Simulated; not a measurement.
# MnCuSe2 (NaFeO2 type): one cell under locks on the spin, part 3 of 4

What does it cost to force the spins of MnCuSe2 (NaFeO2 type) into other sizes and orders? Cell and atoms stay fixed. This structure was made by substitution into a known type, so it needn't be the compound's stable form.

DFT PBEsol+U (U_eff = 8 eV on Cu d, Mn d), plane waves, PAW.

**4. Ferromagnetic start, free, default search**

Input file input.yaml:

```yaml
crystal:
  lattice:
    - [1.89619309, 1.09476759, 6.8839045]
    - [-1.89619309, -1.09476759, 13.767809]
    - [0.0, -4.37907036, 13.767809]
  atoms:
    - { symbol: Cu, position: [0.5, 0.5, 0.0], spin: 1.0 }
    - { symbol: Mn, position: [0.0, 0.0, 0.0], spin: 5.0 }
    - { symbol: Se, position: [0.2667, 0.2667, 0.0] }
    - { symbol: Se, position: [0.7333, 0.7333, 0.0] }
    - { symbol: Cu, position: [0.5, 0.5, 0.5], spin: 1.0 }
    - { symbol: Mn, position: [0.0, 0.0, 0.5], spin: 5.0 }
    - { symbol: Se, position: [0.2667, 0.2667, 0.5] }
    - { symbol: Se, position: [0.7333, 0.7333, 0.5] }
basis:
  ecutwfc: 420
  ecutrho_ratio: 4
kpoints:
  mp_grid: { grid: [6, 6, 6] }
hamiltonian:
  xc: pbesol
  hubbard:
    sites:
      - { site: 0, l: d, u_eff: 8.0 }
      - { site: 1, l: d, u_eff: 8.0 }
      - { site: 4, l: d, u_eff: 8.0 }
      - { site: 5, l: d, u_eff: 8.0 }
scf:
  occupations: { method: gaussian, width: 0.05 }
output:
  forces: true
  stress: true
  eigenvalues: true
  populations: true
  hubbard:
    sites:
      - { site: 0, l: d }
      - { site: 1, l: d }
      - { site: 4, l: d }
      - { site: 5, l: d }
magnetization:
  spin_polarized: true
```

Started as:

```console
$ dft run input.yaml --threads 4 --pin off --max-ram 6144MiB --backend cpu --events-out ev --progress --plain --runs-dir out
```

The program printed:

```text
Warning: RAYON_NUM_THREADS=4 ignored (pool sized by the plan → 4); use --threads N
basis.fft_grid_basis auto: the FFT boxes are laid along the combinations [[1, 0, 0], [0, 1, -1], [-2, 1, 0]] of the cell's own vectors, 7.224, 3.792 and 6.569 Å long. The dense box has 50×27×45 points. Along the cell's own vectors, as sized, it would have 50×96×100, 7.90 times as many. Of the 8 symmetry operations that the crystal satisfies within crystal.symmetry.tolerance (time reversal apart; of a slab, those that keep its plane) the dense box along the cell's own vectors carries 4, and the one as laid loses 2 of those. basis.fft_grid_basis: typed keeps the cell's own vectors: state it where this run's energies or levels are differenced outside the engine with another run's, or held beside a run that keeps those vectors.
Cu: projections on atomic orbitals take those of the free atom [Ne] 3s2 3p6 3d10 4s1, of charge +0.00 (hamiltonian.pseudopotentials.projection_atoms); the dataset's partial waves leave at most 2.0e-6 of an orbital's norm unspanned inside its sphere
Mn: projections on atomic orbitals take those of the free atom [Ne] 3s2 3p6 3d5 4s2, of charge +0.00 (hamiltonian.pseudopotentials.projection_atoms); the dataset's partial waves leave at most 9.0e-7 of an orbital's norm unspanned inside its sphere
Se: projections on atomic orbitals take those of the free atom [Ar] 3d10 4s2 4p4, of charge +0.00 (hamiltonian.pseudopotentials.projection_atoms); the dataset's partial waves leave at most 2.3e-6 of an orbital's norm unspanned inside its sphere
Engine: dft, aarch64-unknown-linux-gnu
Pseudopotentials: kind: paw
Pseudopotential: Cu, paw, valence charge 19, recommended cutoff 420 eV (normal), Cu.paw
Pseudopotential: Mn, paw, valence charge 15, recommended cutoff 420 eV (normal), Mn.paw
Pseudopotential: Se, paw, valence charge 16, recommended cutoff 420 eV (normal), Se.paw
Functional definition: PBEsol
  exchange = pbesol_x
  correlation = pbesol_c
Crystal: 8 atoms, lattice volume = 171.483 Å³
Basis set: ecut = 420 eV, 3359 PW (Γ), FFT grids on a1, a2−a3, −2a1+a2, exchange–correlation on 100×54×90 points (8 copies of the dense FFT grid, shifted against one another)
Bands: 87, of which v1, the nominal top of the filled ones, is band 66 counted from 1 (65 counted from 0)
Symmetry: 8 space group operations
Space group: R-3m (ITA 166), of the structure as read, at distance tolerance 5.6e-5 Å
Magnetic group: BNS 166.97 (UNI 1327), of the structure as read, at distance tolerance 5.6e-5 Å
k-points: 80 of 216
Non-local potential: Cu, projectors of the file, l = 0: 3, l = 1: 2, l = 2: 3, l = 3: 1
Non-local potential: Mn, projectors of the file, l = 0: 3, l = 1: 2, l = 2: 3, l = 3: 1
Non-local potential: Se, projectors of the file, l = 0: 2, l = 1: 2, l = 2: 3, l = 3: 1
PAW form: soft (Blöchl's): semilocal exchange-correlation on the pseudo side does not see the compensation charge
PAW frozen core: Cu, regenerated for the run's functional, and the local potential with it (the file was generated under x = pbe(κ = 0.804, μ = 0.2195149727645171), c = pbe(β = 0.06672455060314922))
PAW frozen core: Mn, regenerated for the run's functional, and the local potential with it (the file was generated under x = pbe(κ = 0.804, μ = 0.2195149727645171), c = pbe(β = 0.06672455060314922))
PAW frozen core: Se, regenerated for the run's functional, and the local potential with it (the file was generated under x = pbe(κ = 0.804, μ = 0.2195149727645171), c = pbe(β = 0.06672455060314922))
PAW one-centre angular grid: Cu, 590 points (default); XC on 64 Gauss nodes
PAW one-centre angular grid: Mn, 590 points (default); XC on 64 Gauss nodes
PAW one-centre angular grid: Se, 590 points (default); XC on 64 Gauss nodes
Initial density: superposition of atomic densities (chi_scale 0.1, normalization cell, long waves kept (reshape's long-wave potential 0.14 eV rms))
Starting moments: Σ|m| = 12 μB on 4 of 8 sites
Initial wavefunctions: pseudopotential atomic-orbital guess
Functional: x = pbesol(κ = 0.804, μ = 0.12345679012345678), c = pbesol(β = 0.046)
SCF iter   1: F=—  HF=-42609.605653 eV  |F-HF|=—  |Δ(HF+E_count)|=         —  Δρ=8.44e-2 (↑6.32e-2 ↓8.44e-2)  dr2=2.86e1  dr2_m=4.29e0  M=8.486 μB ∫|m|=9.225 μB  β_m=0.30  ethr=3.10e-3  ⟨swp⟩=5.6  Hψ=47616  notcnv=0  defer=87
preconditioner: auto → Kerker (q_TF=auto, 2.612 Å⁻¹)  [metal: Δε(μ)=0.015 eV  Ē_g=10.660 eV  σ=0.050 eV  W_gap=0.16  n_scr=56 (ndim 8)  ℏωp=22.0 eV  f_vac=0.029  D(μ)=3.24/eV (n_scr^D=14)]
spin=Collinear: Kerker preconditioning applied to the charge; magnetization (m = ρ↑ − ρ↓) channel mixes plain (no charge-response kernel on spin).
SCF iter   2: F=—  HF=-42607.024435 eV  |F-HF|=—  |Δ(HF+E_count)|=    2.58e0  Δρ=4.78e-2 (↑4.11e-2 ↓4.78e-2)  dr2=8.56e0  dr2_m=2.34e0  M=8.378 μB ∫|m|=9.930 μB  β_m=0.30  ethr=3.10e-3  ⟨swp⟩=2.9  Hψ=28410  notcnv=0  defer=1871
SCF iter   3: F=—  HF=-42606.128724 eV  |F-HF|=—  |Δ(HF+E_count)|=   8.96e-1  Δρ=3.22e-2 (↑3.22e-2 ↓2.98e-2)  dr2=2.08e0  dr2_m=1.38e0  M=8.154 μB ∫|m|=10.363 μB  β_m=0.30  ethr=3.10e-3  ⟨swp⟩=3.1  Hψ=19920  notcnv=0  defer=1855
SCF iter   4: F=—  HF=-42606.074460 eV  |F-HF|=—  |Δ(HF+E_count)|=   5.43e-2  Δρ=2.51e-2 (↑2.51e-2 ↓2.16e-2)  dr2=4.74e-1  dr2_m=7.54e-1  M=8.062 μB ∫|m|=10.640 μB  β_m=0.30  ethr=1.57e-3  ⟨swp⟩=3.0  Hψ=21374  notcnv=0  defer=1829
SCF iter   5: F=—  HF=-42606.137076 eV  |F-HF|=—  |Δ(HF+E_count)|=   6.26e-2  Δρ=1.60e-2 (↑1.60e-2 ↓1.57e-2)  dr2=1.09e-1  dr2_m=3.80e-1  M=8.047 μB ∫|m|=10.744 μB  β_m=0.30  ethr=3.59e-4  ⟨swp⟩=2.7  Hψ=21445  notcnv=0  defer=1851
SCF iter   6: F=—  HF=-42606.179781 eV  |F-HF|=—  |Δ(HF+E_count)|=   4.27e-2  Δρ=1.21e-2 (↑1.14e-2 ↓1.21e-2)  dr2=1.23e-1  dr2_m=1.93e-1  M=8.046 μB ∫|m|=10.778 μB  β_m=0.30  ethr=8.23e-5  ⟨swp⟩=3.2  Hψ=24865  notcnv=0  defer=1851
SCF iter   7: F=—  HF=-42606.200345 eV  |F-HF|=—  |Δ(HF+E_count)|=   2.06e-2  Δρ=8.76e-3 (↑7.85e-3 ↓8.76e-3)  dr2=1.07e-2  dr2_m=1.06e-1  M=8.023 μB ∫|m|=10.853 μB  β_m=0.30  ethr=8.23e-5  ⟨swp⟩=2.2  Hψ=20142  notcnv=0  defer=1829
Mixer restart at iter 7: flushing history
spin-set hold released at iteration 7 (site moments contracting): the magnetisation degrees of freedom join the quasi-Newton model from the next iteration; the mixer history was flushed
SCF iter   8: F=—  HF=-42606.222732 eV  |F-HF|=—  |Δ(HF+E_count)|=   2.24e-2  Δρ=6.48e-3 (↑5.75e-3 ↓6.48e-3)  dr2=7.90e-3  dr2_m=5.68e-2  M=8.013 μB ∫|m|=10.903 μB  β_m=0.65  ethr=8.07e-6  ⟨swp⟩=1.6  Hψ=18011  notcnv=0  defer=1829
SCF iter   9: F=—  HF=-42606.250584 eV  |F-HF|=—  |Δ(HF+E_count)|=   2.79e-2  Δρ=6.99e-4 (↑6.99e-4 ↓4.03e-4)  dr2=1.30e-3  dr2_m=1.86e-4  M=8.000 μB ∫|m|=11.045 μB  β_m=0.62  ethr=5.99e-6  ⟨swp⟩=2.2  Hψ=23630  notcnv=0  defer=1829
SCF iter  10: F=—  HF=-42606.250744 eV  |F-HF|=—  |Δ(HF+E_count)|=   1.60e-4  Δρ=2.61e-4 (↑1.74e-4 ↓2.61e-4)  dr2=4.11e-4  dr2_m=3.54e-5  M=8.000 μB ∫|m|=11.056 μB  β_m=0.81  ethr=9.87e-7  ⟨swp⟩=2.0  Hψ=20520  notcnv=0  defer=1829
SCF iter  11: F=—  HF=-42606.251002 eV  |F-HF|=—  |Δ(HF+E_count)|=   2.59e-4  Δρ=3.62e-4 (↑3.62e-4 ↓2.82e-4)  dr2=4.93e-4  dr2_m=8.38e-6  M=8.000 μB ∫|m|=11.068 μB  β_m=0.65  ethr=3.11e-7  ⟨swp⟩=2.0  Hψ=22633  notcnv=0  defer=1829
SCF iter  12: F=—  HF=-42606.250854 eV  |F-HF|=—  |Δ(HF+E_count)|=   1.48e-4  Δρ=7.00e-5 (↑7.00e-5 ↓6.98e-5)  dr2=6.15e-5  dr2_m=1.68e-6  M=8.000 μB ∫|m|=11.072 μB  β_m=0.83  ethr=3.11e-7  ⟨swp⟩=2.0  Hψ=22553  notcnv=0  defer=1829
SCF iter  13: F=—  HF=-42606.250853 eV  |F-HF|=—  |Δ(HF+E_count)|=   7.35e-7  Δρ=5.94e-5 (↑5.94e-5 ↓3.51e-5)  dr2=2.52e-5  dr2_m=7.83e-7  M=8.000 μB ∫|m|=11.072 μB  β_m=0.91  ethr=4.66e-8  ⟨swp⟩=2.0  Hψ=16086  notcnv=0  defer=1829
SCF iter  14: F=—  HF=-42606.250852 eV  |F-HF|=—  |Δ(HF+E_count)|=   1.70e-6  Δρ=1.49e-5 (↑1.49e-5 ↓1.30e-5)  dr2=5.58e-6  dr2_m=6.77e-8  M=8.000 μB ∫|m|=11.071 μB  β_m=0.96  ethr=1.91e-8  ⟨swp⟩=2.3  Hψ=17702  notcnv=0  defer=1829
SCF iter  15: F=—  HF=-42606.250851 eV  |F-HF|=—  |Δ(HF+E_count)|=   5.33e-7  Δρ=7.74e-6 (↑6.77e-6 ↓7.74e-6)  dr2=6.42e-7  dr2_m=1.27e-8  M=8.000 μB ∫|m|=11.071 μB  β_m=0.97  ethr=4.23e-9  ⟨swp⟩=2.0  Hψ=15524  notcnv=0  defer=1829
SCF iter  16: F=—  HF=-42606.250851 eV  |F-HF|=—  |Δ(HF+E_count)|=   9.81e-8  Δρ=5.60e-6 (↑5.60e-6 ↓2.45e-6)  dr2=1.76e-7  dr2_m=8.58e-9  M=8.000 μB ∫|m|=11.071 μB  β_m=0.79  ethr=4.86e-10  ⟨swp⟩=2.0  Hψ=21044  notcnv=0  defer=1829
SCF iter  17: F=-42606.250851 eV  HF=-42606.250851 eV  |F-HF|=6.51e-9  |Δ(HF+E_count)|=   9.16e-8  Δρ=1.37e-6 (↑1.37e-6 ↓1.05e-6)  dr2=1.47e-8  dr2_m=8.62e-10  M=8.000 μB ∫|m|=11.071 μB  ethr=7.58e-11  ⟨swp⟩=10.6  Hψ=66227  notcnv=0
SCF 1 converged in 17 iterations: F = -42606.250851 eV  dr2 = 1.47e-8
SCF converged after 17 iterations
Magnetization: 8.0004 μB (70.0002 up, 61.9998 down)
Absolute magnetization: 11.0060 μB (∫|ρ↑−ρ↓|, with the PAW one-centre terms)
Spin contamination: 1.4282 ħ² per cell (⟨S²⟩ above its minimum at these occupations)
Per-site moments (μB) at R_I (Å): [(0.006824170887045692, 1.241744274934926), (4.406634949585251, 1.0667488391077709), (-0.2740430017898033, 1.0667488391077713), (-0.27404300178980334, 1.0667488391077709), (0.006824170887045648, 1.241744274934926), (4.40663494958525, 1.0667488391077709), (-0.2740430017898035, 1.0667488391077713), (-0.2740430017898033, 1.0667488391077709)]
Free energy (F): -42606.250851 eV
Harris-Foulkes:  -42606.250851 eV  (|F-HF|=6.51e-9)
Internal energy: -42606.248289 eV  (E = F + TS)
E sigma→0 (E₀):  -42606.249570 eV
Entropy (-TS):   -0.002562 eV (-0.320 meV/atom)
Fermi energy:    8.511440 eV
--- Per-component energies (eV) ---
  E_band       = -3200.640288
  E_kinetic    = 1667.605448
  E_local      = -24213.283493  (includes V_loc(G=0)·N_el)
  E_nonlocal   = -1033.795248
  E_hartree    = 11051.585801
  E_xc         = -801.598701
  E_vxc        = -892.615893  (∫ρ·V_xc dr)
  E_hubbard    = 2.966060  (on-site DFT+U / exact-exchange correction)
  E_vhub       = -115.408126  (the Hubbard potential's part of the band-sum identity)
  E_paw        = -13317.838813  (= ΣΔE_a)
  E_vpaw       = -716.306392  (= ΣTr[D̂ρ^β])
  E_aug_tail   = -0.002017  (compensation charges beyond the density's cutoff)
  E_ewald      = -15966.672833
  E_core_change = 4.785507  (= ΣΔE_core)
  E_smearing   = -0.002562  (= −TS)
  E_closure    = -0.000000  (closes the sum)
  Σ components = -42606.250851   (vs F -42606.250851, Δ=0.00e0)
--- Forces (eV/Å), atoms counted from 1 ---
  atom   1  Cu     0.00000000    -0.00000000    -0.00000000
  atom   2  Mn    -0.00000000    -0.00000000     0.00000000
  atom   3  Se     0.01305457     0.00753706    -1.85070570
  atom   4  Se    -0.01305457    -0.00753706     1.85070570
  atom   5  Cu     0.00000000     0.00000000     0.00000000
  atom   6  Mn     0.00000000     0.00000000     0.00000000
  atom   7  Se     0.01305457     0.00753706    -1.85070570
  atom   8  Se    -0.01305457    -0.00753706     1.85070570
  max |Σ_I F_I| component: 4.44e-16 eV/Å
--- Stress (GPa, compression-positive) ---
        0.004120      -0.170648      -0.000311
       -0.170648       0.201168      -0.000180
       -0.000311      -0.000180      -3.577280
  P = ⅓ Tr σ = -1.1240 GPa (-11.240 kbar)
--- Band table (eV; the first three rows and the last of 160) ---
  k-point 0 ↑: bands = ["-100.9543", "-100.9543", "-73.2842", "-73.2841", "-58.5488", "-58.5485", "-58.5466", "-58.5465", "-58.5406", "-58.5406", "-42.1436", "-42.1409", "-42.1365", "-42.1354", "-42.1352", "-42.1343", "-38.4757", "-38.4755", "-38.4741", "-38.4739", "-38.4731", "-38.4726", "-38.4726", "-38.4722", "-38.4686", "-38.4678", "-38.4674", "-38.4667", "-38.4582", "-38.4573", "-38.4572", "-38.4571", "-38.4571", "-38.4571", "-38.4563", "-38.4562", "-4.8605", "-3.8335", "-3.5635", "-3.5126", "0.7979", "0.9070", "1.0102", "1.0216", "1.2374", "1.3812", "1.4440", "1.4568", "1.6186", "2.1945", "3.6172", "3.8991", "4.2001", "4.2841", "4.2863", "4.3599", "4.3761", "4.4340", "4.4398", "4.4540", "4.5429", "4.5432", "4.8498", "6.6769", "6.6814", "7.9486", "8.5488", "8.5499", "9.0786", "9.3310", "9.3735", "9.3740", "9.7394", "9.8668", "11.9933", "12.8559", "14.2026", "14.2151", "15.2164", "15.2570", "15.2598", "15.3836", "16.9291", "17.8800", "18.3355", "18.3377", "18.6113"]
  k-point 1 ↑: bands = ["-100.9543", "-100.9543", "-73.2842", "-73.2840", "-58.5488", "-58.5485", "-58.5467", "-58.5466", "-58.5406", "-58.5406", "-42.1434", "-42.1410", "-42.1371", "-42.1361", "-42.1352", "-42.1344", "-38.4756", "-38.4754", "-38.4742", "-38.4740", "-38.4730", "-38.4727", "-38.4726", "-38.4723", "-38.4683", "-38.4676", "-38.4675", "-38.4670", "-38.4580", "-38.4574", "-38.4573", "-38.4571", "-38.4570", "-38.4569", "-38.4562", "-38.4561", "-4.6835", "-3.7553", "-3.5963", "-3.5518", "0.9204", "0.9907", "1.0470", "1.1177", "1.2602", "1.4006", "1.4291", "1.4966", "1.6292", "2.1205", "3.6949", "3.9981", "4.2347", "4.2455", "4.2513", "4.3339", "4.3436", "4.3852", "4.4042", "4.4091", "4.6120", "4.7315", "4.8656", "6.0472", "6.9682", "7.1978", "7.6347", "8.1963", "8.4322", "8.7152", "8.8502", "8.9088", "10.3941", "10.9445", "12.7409", "13.8813", "13.8894", "14.3211", "15.0559", "15.4323", "16.0789", "16.4505", "16.6603", "17.4007", "17.4035", "17.9948", "18.2248"]
  k-point 2 ↑: bands = ["-100.9542", "-100.9542", "-73.2841", "-73.2839", "-58.5487", "-58.5485", "-58.5468", "-58.5467", "-58.5406", "-58.5406", "-42.1428", "-42.1414", "-42.1382", "-42.1376", "-42.1351", "-42.1346", "-38.4753", "-38.4752", "-38.4742", "-38.4741", "-38.4728", "-38.4727", "-38.4727", "-38.4724", "-38.4680", "-38.4677", "-38.4676", "-38.4672", "-38.4577", "-38.4576", "-38.4575", "-38.4572", "-38.4565", "-38.4565", "-38.4560", "-38.4560", "-4.2349", "-3.6454", "-3.6435", "-3.6190", "1.0386", "1.1317", "1.1395", "1.1616", "1.2764", "1.4269", "1.4347", "1.7467", "1.8696", "1.8781", "3.7463", "4.0639", "4.1369", "4.1584", "4.1742", "4.2865", "4.3061", "4.3712", "4.3989", "4.4299", "4.7220", "4.9817", "5.6152", "5.6837", "5.8287", "6.1660", "6.3198", "7.7176", "7.8124", "7.8612", "8.2485", "9.0595", "11.4843", "11.8687", "12.9802", "13.8525", "14.0035", "14.6861", "15.3118", "15.7739", "15.8519", "15.9904", "16.1814", "17.2257", "17.2817", "17.6325", "17.8774"]
  k-point 79 ↓: bands = ["-100.9989", "-100.9989", "-68.4466", "-68.4466", "-58.5905", "-58.5905", "-58.5859", "-58.5859", "-58.5855", "-58.5855", "-38.5258", "-38.5258", "-38.5239", "-38.5239", "-38.5207", "-38.5207", "-38.5203", "-38.5203", "-38.5171", "-38.5171", "-38.5135", "-38.5135", "-38.5102", "-38.5102", "-38.5097", "-38.5097", "-38.5079", "-38.5079", "-38.5076", "-38.5076", "-37.3877", "-37.3877", "-37.3764", "-37.3764", "-37.3692", "-37.3692", "-4.5144", "-4.5144", "-3.6718", "-3.6718", "3.7887", "3.7887", "4.1395", "4.1395", "4.2303", "4.2303", "4.2429", "4.2429", "4.3907", "4.3907", "4.8443", "4.8443", "5.6767", "5.6767", "6.0591", "6.0591", "7.0424", "7.0424", "7.4596", "7.4596", "7.7491", "7.7491", "10.9004", "10.9004", "12.6411", "12.6411", "13.5020", "13.5020", "13.6410", "13.6410", "13.6673", "13.6673", "13.7352", "13.7352", "14.2347", "14.2347", "14.9627", "14.9627", "16.1909", "16.1909", "16.6121", "16.6121", "16.8795", "16.8795", "17.5464", "17.5464", "18.5208"]
Occupation matrices written to <dir>
--- Löwdin populations: 8 sites ---
  site symbol       q [e]    m [muB]
     0     Cu     18.5376     0.0461
     1     Mn     13.8238     4.6984
     2     Se     16.6979    -0.3999
     3     Se     16.6979    -0.3999
     4     Cu     18.5376     0.0461
     5     Mn     13.8238     4.6984
     6     Se     16.6979    -0.3999
     7     Se     16.6979    -0.3999
  spilling = 0.003679 (of n_electrons = 132.000000)
--- Occupation matrices: 4 shells (run DFT+U table (all-electron-ortho-atomic); ε = 1.23e-3) ---
  Cu0 d_3D: site group D3d (-3m); on the run's cell C2h (2/m)
  Cu0 d_3D up     Tr n = 4.9688  λ = 0.987 0.988 0.998 0.998 0.998  [2× yz 0.40 Eg(1.00)/Ag(0.50) | 3× z2 0.33 Eg(0.67)/Ag(0.67)]
  Cu0 d_3D dn     Tr n = 4.9908  λ = 0.998 0.998 0.998 0.999 0.999  [5× z2 0.20 Eg(0.80)/Ag(0.60)]
  Mn1 d_3D: site group D3d (-3m); on the run's cell C2h (2/m)
  Mn1 d_3D up     Tr n = 4.9243  λ = 0.965 0.968 0.997 0.997 0.997  [xz 0.48 (Eg 1.00) Eg(1.00)/Ag(1.00) | yz 0.47 (Eg 1.00) Eg(1.00)/Bg(1.00) | 3× z2 0.33 (T2g 1.00) Eg(0.67)/Ag(0.67)]
  Mn1 d_3D dn     Tr n = 0.2837  λ = 0.018 0.020 0.020 0.112 0.112  [z2 1.00 (T2g 1.00) A1g(1.00)/Ag(1.00) | 2× x2-y2 0.31 (T2g 1.00) Eg(1.00)/Ag(0.50) | 2× yz 0.31 (Eg 1.00) Eg(1.00)/Ag(0.50)]
  Cu4 d_3D: site group D3d (-3m); on the run's cell C2h (2/m)
  Cu4 d_3D up     Tr n = 4.9688  λ = 0.987 0.988 0.998 0.998 0.998  [2× yz 0.40 Eg(1.00)/Ag(0.50) | 3× z2 0.33 Eg(0.67)/Ag(0.67)]
  Cu4 d_3D dn     Tr n = 4.9908  λ = 0.998 0.998 0.998 0.999 0.999  [5× z2 0.20 Eg(0.80)/Ag(0.60)]
  Mn5 d_3D: site group D3d (-3m); on the run's cell C2h (2/m)
  Mn5 d_3D up     Tr n = 4.9243  λ = 0.965 0.968 0.997 0.997 0.997  [xz 0.48 (Eg 1.00) Eg(1.00)/Ag(1.00) | yz 0.47 (Eg 1.00) Eg(1.00)/Bg(1.00) | 3× z2 0.33 (T2g 1.00) Eg(0.67)/Ag(0.67)]
  Mn5 d_3D dn     Tr n = 0.2837  λ = 0.018 0.020 0.020 0.112 0.112  [z2 1.00 (T2g 1.00) A1g(1.00)/Ag(1.00) | 2× x2-y2 0.31 (T2g 1.00) Eg(1.00)/Ag(0.50) | 2× yz 0.31 (Eg 1.00) Eg(1.00)/Ag(0.50)]
  Tr n, λ and their labels are of the run-group-symmetrised matrices; stabiliser: 8 of 16 elements of G0×{1,Θ} (closed), max defect 5.1e-15 at τ = 2.6e-4
```

Run time: 2.9 min. Hardware: 4 threads of Arm Neoverse N1, shared host; peak memory 2.2 GiB.

It ends with no gap, pressure -1.1 GPa, moments in spheres Mn 4.41; Se -0.27 μB, largest force component 1.85 eV/Å, 8 symmetry operations imposed.

The shells' filling, with natural orbitals sorted by occupation:

| shell | channel | electrons | over 0.8 | 0.2 to 0.8 | under 0.2 |
| --- | --- | --- | --- | --- | --- |
| Cu 3d (atom 1) | up | 4.97 | 5 | 0 | 0 |
| Cu 3d (atom 1) | down | 4.99 | 5 | 0 | 0 |
| Mn 3d (atom 2) | up | 4.92 | 5 | 0 | 0 |
| Mn 3d (atom 2) | down | 0.28 | 0 | 0 | 5 |

(Part 3 of 4 ends here.)
